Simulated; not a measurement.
# MnHg2Ir: from a guess to a relaxed structure

Aim: relax a trial structure of MnHg2Ir and see where it ends.

Method: DFT PBE, scalar-relativistic, plane waves, PAW.

## (1) The system as given

It takes space group P6/mmm (No. 191, hexagonal). Conventional cell: a = 3.417 Å, b = 3.417 Å, c = 7.749 Å, α = 90.00°, β = 90.00°, γ = 120.00°. Around Mn (site symmetry 6/mmm) lie 2 Hg at 1.95 Å. Around Hg (site symmetry 6mm) lie 1 Ir at 1.92 Å and 1 Mn at 1.95 Å. Around Ir (site symmetry 6/mmm) lie 2 Hg at 1.92 Å.

As a file:

```
Mn Hg Ir
1.0
     3.41741    0.00000    0.00000
    -1.70870    2.95956    0.00000
     0.00000    0.00000    7.74909
Mn Hg Ir
1 2 1
Direct
  0.00000 0.00000 0.50000
  0.00000 0.00000 0.24831
  0.00000 0.00000 0.75169
  0.00000 0.00000 0.00000
```

A structure generator made this guess: random cell by space group and Wyckoff sites (P6/mmm, No. 191). Lengths come from tabulated atomic sizes and are only a guess.

## (2) A first look at the guess

input.yaml

```yaml
crystal:
  lattice:
    - [3.4174051, 0.0, 0.0]
    - [-1.70870255, 2.95955963, 0.0]
    - [0.0, 0.0, 7.7490903]
  atoms:
    - { symbol: Mn, position: [0.0, 0.0, 0.5], spin: 4.0 }
    - { symbol: Hg, position: [0.0, 0.0, 0.2483074] }
    - { symbol: Hg, position: [0.0, 0.0, 0.7516926] }
    - { symbol: Ir, position: [0.0, 0.0, 0.0] }
basis:
  ecutwfc: 420
kpoints:
  mp_grid: { grid: [6, 6, 2] }
hamiltonian:
  xc: pbe
scf:
  occupations: { method: gaussian, width: 0.1 }
  lower_state_search: "off"
output:
  forces: true
  stress: true
  eigenvalues: true
  populations: true
magnetization:
  spin_polarized: true
```

On the command line:

```sh
$ dft run input.yaml --threads 1 --pin off --max-ram 2560MiB --backend cpu --events-out ev --progress --plain --runs-dir out
```

Output, shortened:

```text
Warning: RAYON_NUM_THREADS=1 ignored (pool sized by the plan → 1); use --threads N
[...]
Pseudopotentials: kind: paw
Pseudopotential: Mn, paw, valence charge 15, recommended cutoff 420 eV (normal), Mn.paw
Pseudopotential: Hg, paw, valence charge 20, recommended cutoff 420 eV (normal), Hg.paw
Pseudopotential: Ir, paw, valence charge 17, recommended cutoff 420 eV (normal), Ir.paw
Functional definition: PBE
[...]
Crystal: 4 atoms, lattice volume = 78.374 Å³
Basis set: ecut = 420 eV, 1513 PW (Γ), exchange–correlation on 48×48×108 points (8 copies of the dense FFT grid, shifted against one another)
Bands: 46, of which v1, the nominal top of the filled ones, is band 36 counted from 1 (35 counted from 0)
[...]
Fermi energy:    16.312457 eV
[...]
--- Forces (eV/Å), atoms counted from 1 ---
  atom   1  Mn     0.00000000     0.00000000     0.00000000
  atom   2  Hg    -0.00000000     0.00000000    16.61615709
  atom   3  Hg     0.00000000     0.00000000   -16.61615709
  atom   4  Ir     0.00000000     0.00000000     0.00000000
[...]
--- Stress (GPa, compression-positive) ---
       -3.831587       0.000000      -0.000000
        0.000000      -3.831587       0.000000
       -0.000000       0.000000     335.273655
  P = ⅓ Tr σ = 109.2035 GPa (1092.035 kbar)
--- Band table (eV; the first three rows and the last of 28) ---
[...]
--- Löwdin populations: 4 sites ---
  site symbol       q [e]    m [muB]
     0     Mn     15.2691     2.3295
     1     Hg     19.0369    -0.0088
     2     Hg     19.0369    -0.0088
     3     Ir     17.4829    -0.1836
  spilling = 0.016307 (of n_electrons = 72.000000)
```

Wall time 5.5 s (1 thread of INTEL XEON PLATINUM 8581C at 2.30GHz (Emerald Rapids), shared host); peak memory 0.44 GiB.

By site:

| atom | moment in the atom's sphere (μB) | Löwdin electrons |
| --- | --- | --- |
| Mn1 | 1.93 | 15.27 |
| Hg2 | 0.00 | 19.04 |
| Hg3 | 0.00 | 19.04 |
| Ir4 | -0.11 | 17.48 |

The Löwdin counts miss 1.17 of the 72 electrons, which the atomic orbitals do not span, so they are no charges.

The probe gives pressure 109.2 GPa, largest force 16.62 eV/Å, gap on this mesh none (metal). A cheap, loose relaxation comes first.

(Part 1 of 4 ends here.)
